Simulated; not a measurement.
# YbNi2 (Fd-3m): equation of state

The task here is to estimate one member of a computed series from the others.

Computed with an electronic-structure code (DFT PBE, scalar-relativistic, plane waves, PAW, unless a step's input says otherwise).

1 further run of the same task is left out (it didn't finish).

### Starting point

Symmetry: Fd-3m, No. 227, cubic system. The conventional cell has a = 7.139 Å, b = 7.139 Å, c = 7.139 Å, α = 90.00°, β = 90.00°, γ = 90.00°. Yb (site symmetry -43m) has 12 Ni at 2.96 Å and 4 Yb at 3.09 Å as nearest neighbours. Ni (site symmetry -3m) has 6 Ni at 2.52 Å as nearest neighbours.

Structure file:

```cif
data_structure
_symmetry_space_group_name_H-M 'Fd-3m:1'
_symmetry_Int_Tables_number 227
_cell_length_a 7.1393
_cell_length_b 7.1393
_cell_length_c 7.1393
_cell_angle_alpha 90.000
_cell_angle_beta 90.000
_cell_angle_gamma 90.000
_cell_volume 363.89
loop_
_atom_site_label
_atom_site_type_symbol
_atom_site_symmetry_multiplicity
_atom_site_Wyckoff_symbol
_atom_site_fract_x
_atom_site_fract_y
_atom_site_fract_z
_atom_site_occupancy
Yb1 Yb 8 b 0.00000 0.00000 0.50000 1
Ni1 Ni 16 c 0.12500 0.12500 0.12500 1
```

An earlier run at PBE left this cell at 15.162 Å³/atom and 0.00 GPa (10×10×10 mesh).

Volume factors to run: 0.980, 1.020, 0.960, 1.040.

The first run:

The input, input.yaml:

```yaml
crystal:
  lattice:
    - [0.0, 3.5457024597, 3.5457024597]
    - [3.5457024597, 0.0, 3.5457024597]
    - [3.5457024597, 3.5457024597, 0.0]
  atoms:
    - { symbol: Yb, position: [0.0, 0.0, 0.0] }
    - { symbol: Yb, position: [0.25, 0.25, 0.25] }
    - { symbol: Ni, position: [0.625, 0.625, 0.625], spin: 0.12 }
    - { symbol: Ni, position: [0.125, 0.625, 0.625], spin: 0.12 }
    - { symbol: Ni, position: [0.625, 0.625, 0.125], spin: 0.12 }
    - { symbol: Ni, position: [0.625, 0.125, 0.625], spin: 0.12 }
basis:
  ecutwfc: 420
  ecutrho_ratio: 4
kpoints:
  mp_grid: { grid: [10, 10, 10] }
hamiltonian:
  xc: pbe
scf:
  occupations: { method: gaussian, width: 0.05 }
output:
  forces: true
  stress: true
  eigenvalues: true
  populations: true
magnetization:
  spin_polarized: true
```

The run is started by

```
$ dft run input.yaml --threads 4 --pin off --max-ram 10240MiB --backend cpu --events-out ev --progress --plain --runs-dir out
```

Among the steps run: Volume × 0.980; Volume × 1.020; At 0.960 of the relaxed volume; Volume × 1.040.

One of the session's tables, all rows but one given; the rest of the session is left out.

| volume (Å³/atom) | energy (meV/atom) | pressure (GPa) | moment of atom 3 (μB) |
| --- | --- | --- | --- |
| 14.556 | 8.77 | 4.80 | 0.04 |
| 14.859 | ? | ? | ? |
| 15.162 | 0.00 | 0.00 | 0.11 |
| 15.465 | 1.91 | -2.00 | 0.15 |
| 15.769 | 7.40 | -3.80 | 0.17 |

Estimate the missing values for volume (Å³/atom) = 14.859.

Worked estimate for «energy (meV/atom)». A straight line through the neighbours (14.556, 8.77) and (15.162, 0.00) gives 8.77 + (0.00 − 8.77) × (14.859 − 14.556) / (15.162 − 14.556) = 4.38; a parabola fitted to 3 rows on both sides gives 2.29.

**Answer.** energy (meV/atom): 2.11; pressure (GPa): 2.26; moment of atom 3 (μB): 0.07. In «energy (meV/atom)» the line misses by +2.27 and the parabola by +0.18.

volume (Å³/atom), energy (meV/atom) and a bar:
```
    14.56        8.8 ##############################
    14.86        2.1 #######
    15.16        0.0 
    15.47        1.9 #######
    15.77        7.4 #########################
```

Caveats from the session: Warnings in the runs' records: stability check not made.

Cost: 5 of the runs behind this (inputs of 6 atoms) took 30 to 52 s of wall time each (median 31 s), on 4 threads of Arm Neoverse V2. The hosts were shared with other jobs. The program was a development build.
